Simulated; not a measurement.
# IrOs3: the cost of one run

Computed with an electronic-structure code (DFT PBE, scalar-relativistic, plane waves, PAW, unless a step's input says otherwise).

## Step 1: The system as given

The structure is cubic, space group Pm-3m (No. 221). Conventional cell: a = 3.736 Å, b = 3.736 Å, c = 3.736 Å, α = 90.00°, β = 90.00°, γ = 90.00°. Os (site symmetry 4/mmm) has 8 Os at 2.64 Å and 4 Ir at 2.64 Å as nearest neighbours. Around Ir (site symmetry m-3m) lie 12 Os at 2.64 Å.

Coordinates:

```
CELL_PARAMETERS angstrom
3.73595 0.00000 0.00000
0.00000 3.73595 0.00000
0.00000 0.00000 3.73595
ATOMIC_POSITIONS crystal
Os 0.00000 0.50000 0.50000
Os 0.50000 0.00000 0.50000
Os 0.50000 0.50000 0.00000
Ir 0.00000 0.00000 0.00000
```

This is candidate A: Cu3Au (L1_2) type (Pm-3m, No. 221).

(A quick probe on a coarse mesh, which set the mesh and smearing, is not shown.)

## Step 3: Coarse relaxation (candidate A)

Input file input.yaml:

```yaml
crystal:
  lattice:
    - [3.7359461457, 0.0, 0.0]
    - [0.0, 3.7359461457, 0.0]
    - [0.0, 0.0, 3.7359461457]
  atoms:
    - { symbol: Os, position: [0.0, 0.5, 0.5] }
    - { symbol: Os, position: [0.5, 0.0, 0.5] }
    - { symbol: Os, position: [0.5, 0.5, 0.0] }
    - { symbol: Ir, position: [0.0, 0.0, 0.0] }
basis:
  ecutwfc: 420
kpoints:
  mp_grid: { grid: [6, 6, 6] }
hamiltonian:
  xc: pbe
scf:
  occupations: { method: gaussian, width: 0.1 }
  lower_state_search: "off"
output:
  forces: true
  stress: true
  eigenvalues: true
relax:
  adjacent_minimum: "off"
  f_tol: 0.04
  max_steps: 70
  cell: { stress_tol: 0.4 }
```

Run with:

```bash
$ dft run input.yaml --threads 1 --pin off --max-ram 2560MiB --backend cpu --events-out ev --progress --plain --runs-dir out
```

Q: Estimate wall time and peak memory on 1 thread of Arm Neoverse N1, shared host.

About 21 s, with a peak of 0.34 GiB.
